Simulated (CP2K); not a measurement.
# GFN1-xTB run of TiF4 (SMILES [F][Ti]([F])([F])[F])

What is the energy change on altering one bond length of TiF4 at GFN1-xTB? 

The calculation is run with CP2K 2026.2.

4 further runs of the same task are left out: 3 that didn't finish, 1 set aside as unsound or not needed.

### 1 Starting point

The species is TiF4 (5 atoms), meant as a singlet with charge 0. SMILES: `[F][Ti]([F])([F])[F]`. Geometry: relaxed at PBE0-D4/def2-TZVP.

Bond lengths: F1–Ti2 1.740 Å, Ti2–F3 1.740 Å, Ti2–F4 1.740 Å, Ti2–F5 1.740 Å. Angles: F1–Ti2–F3 109.5°, F1–Ti2–F4 109.5°, F1–Ti2–F5 109.5°, F3–Ti2–F4 109.5°, F3–Ti2–F5 109.5°, F4–Ti2–F5 109.5°.

### 2 The energy at GFN1-xTB

qs.inp

```
&GLOBAL
   PROJECT_NAME qs
   RUN_TYPE ENERGY
   PRINT_LEVEL MEDIUM
&END GLOBAL
&FORCE_EVAL
   METHOD QS
   &DFT
      &QS
         METHOD XTB
         EPS_DEFAULT 1.0E-10
         &XTB
            GFN_TYPE TBLITE
            &TBLITE
               METHOD GFN1
            &END TBLITE
            CHECK_ATOMIC_CHARGES F
         &END XTB
      &END QS
      &POISSON
         PERIODIC NONE
         POISSON_SOLVER ANALYTIC
      &END POISSON
      &SCF
         SCF_GUESS ATOMIC
         EPS_SCF 1.0E-06
         MAX_SCF 150
         ADDED_MOS 2
         &DIAGONALIZATION
            ALGORITHM STANDARD
         &END DIAGONALIZATION
         &MIXING
            METHOD DIRECT_P_MIXING
            ALPHA 0.4
         &END MIXING
         &SMEAR ON
            METHOD FERMI_DIRAC
            ELECTRONIC_TEMPERATURE [K] 300
         &END SMEAR
      &END SCF
      &PRINT
         &MOMENTS
            PERIODIC F
            REFERENCE COM
            MAX_MOMENT 1
         &END MOMENTS
         &MO ON
            ENERGIES T
            OCCUPATION_NUMBERS T
            NDIGITS 6
            &EACH
               QS_SCF 0
            &END EACH
            ADD_LAST NUMERIC
         &END MO
         &HIRSHFELD OFF
         &END HIRSHFELD
      &END PRINT
   &END DFT
   &SUBSYS
      &CELL
         ABC 14.8 14.4 14.7
         PERIODIC NONE
      &END CELL
      &COORD
         UNIT bohr
         F      0.3307966    -1.4299369     2.9413776
         Ti    -0.0000189     0.0000756     0.0000378
         F     -2.3624033     2.2809750     0.1502710
         F     -0.8081603    -2.2690886    -2.2368310
         F      2.8397670     1.4180127    -0.8548554
      &END COORD
      &TOPOLOGY
         &CENTER_COORDINATES
         &END CENTER_COORDINATES
      &END TOPOLOGY
   &END SUBSYS
&END FORCE_EVAL
```

The run is started by

```bash
$ OMP_NUM_THREADS=1 cp2k.psmp qs.inp > qs.out
```

Output:

```text
CP2K| version string:                                       CP2K version 2026.2
[...]
 GLOBAL| Method name                                                        CP2K
[...]
 GLOBAL| Run type                                                         ENERGY
[...]
                             - Atoms:                                          5
[...]
                             - Spherical basis functions:                     25
[...]
 Number of electrons:                                                         32
[...]
  *** SCF run converged in    41 steps ***
[...]
  Fermi energy:                                                -0.45049392730448
[...]
 TB_DIPOLE| Moment [Debye]         -0.00003858       0.00022738       0.00012163
 TB_DIPOLE| Derivative [a.u.]       0.00000000       0.00000000       0.00000000
[...]
 ENERGY| Total FORCE_EVAL ( QS ) energy [hartree]            -22.104781197275042
[...]
```

Run time: 0.46 s. Hardware: 1 thread of Arm Neoverse N1, shared host; peak memory 0.14 GiB.

### 3 The distorted shape, same level

gas.inp

```
&GLOBAL
    PROJECT gas
    RUN_TYPE ENERGY
    PRINT_LEVEL MEDIUM
&END

&FORCE_EVAL
    METHOD QUICKSTEP
    &DFT
        ! Quickstep
        &QS
            METHOD XTB
            EPS_DEFAULT 1.0E-10
            &XTB
                GFN_TYPE TBLITE
                &TBLITE
                    METHOD GFN1
                &END
                CHECK_ATOMIC_CHARGES F
            &END
        &END
        ! isolated system
        &POISSON
            PERIODIC NONE
            POISSON_SOLVER ANALYTIC
        &END
        &SCF
            SCF_GUESS ATOMIC
            EPS_SCF 1.0E-06
            MAX_SCF 150
            ADDED_MOS 2
            &DIAGONALIZATION
                ALGORITHM STANDARD
            &END
            &MIXING
                METHOD DIRECT_P_MIXING
                ALPHA 0.4
            &END
            &SMEAR ON
                METHOD FERMI_DIRAC
                ELECTRONIC_TEMPERATURE [K] 300
            &END
        &END
        ! extra output
        &PRINT
            &MOMENTS
                PERIODIC F
                REFERENCE COM
                MAX_MOMENT 1
            &END
            &MO ON
                ENERGIES T
                OCCUPATION_NUMBERS T
                NDIGITS 6
                &EACH
                    QS_SCF 0
                &END
                ADD_LAST NUMERIC
            &END
            &HIRSHFELD OFF
            &END
        &END
    &END
    &SUBSYS
        ! vacuum box
        &CELL
            ABC 14.8 14.6 14.9
            PERIODIC NONE
        &END
        &COORD
            UNIT bohr
            F      0.4519960    -1.0896236     3.2768475
            Ti     0.1211806     0.3403888     0.3355076
            F     -2.2412038     2.6212882     0.4857409
            F     -0.8081603    -2.2690886    -2.2368310
            F      2.9609665     1.7583259    -0.5193856
        &END
        &TOPOLOGY
            &CENTER_COORDINATES
            &END
        &END
    &END
&END
```

The run is started by

```bash
$ OMP_NUM_THREADS=1 cp2k.psmp -i gas.inp > gas.out 2>&1
```

Output:

```text
CP2K| version string:                                       CP2K version 2026.2
[...]
 GLOBAL| Method name                                                        CP2K
[...]
 GLOBAL| Run type                                                         ENERGY
[...]
                             - Atoms:                                          5
[...]
                             - Spherical basis functions:                     25
[...]
 Number of electrons:                                                         32
[...]
  *** SCF run converged in    67 steps ***
[...]
  Fermi energy:                                                -0.46444593325194
[...]
 TB_DIPOLE| Moment [Debye]          0.18117338       0.50904661       0.50170319
 TB_DIPOLE| Derivative [a.u.]       0.00000000       0.00000000       0.00000000
[...]
 ENERGY| Total FORCE_EVAL ( QS ) energy [hartree]            -22.070895855260218
[...]
```

Run time: 0.5 s. Hardware: 1 thread of Arm Neoverse N1, shared host; peak memory 0.14 GiB.

### 4 Results

At GFN1-xTB:

| quantity | value |
| --- | --- |
| first shape: total energy | -22.10478 Eh |
| first shape: dipole moment (from atomic charges alone) | 0.00 D |
| first shape: HOMO energy | -15.18 eV |
| first shape: LUMO energy | -11.36 eV |
| first shape: HOMO–LUMO gap | 3.82 eV |
| first shape: dispersion energy | -2.44 kJ/mol |
| distorted shape: total energy | -22.07090 Eh |
| distorted shape: dipole moment (from atomic charges alone) | 0.74 D |
| distorted shape: HOMO energy | -14.60 eV |
| distorted shape: LUMO energy | -11.74 eV |
| distorted shape: HOMO–LUMO gap | 2.86 eV |
| distorted shape: dispersion energy | -2.42 kJ/mol |
| energy change with the Ti2–F4 bond stretched from 1.740 to 2.000 Å | 0.922 eV |

What this shows: With the Ti2–F4 bond stretched from 1.740 to 2.000 Å the energy rises by 0.92 eV (21.3 kcal/mol). The first shape isn't relaxed at this level, so the change isn't measured from a minimum. The dipole (distorted shape) comes from point charges on the atoms alone, without atomic dipoles, so it is partial.
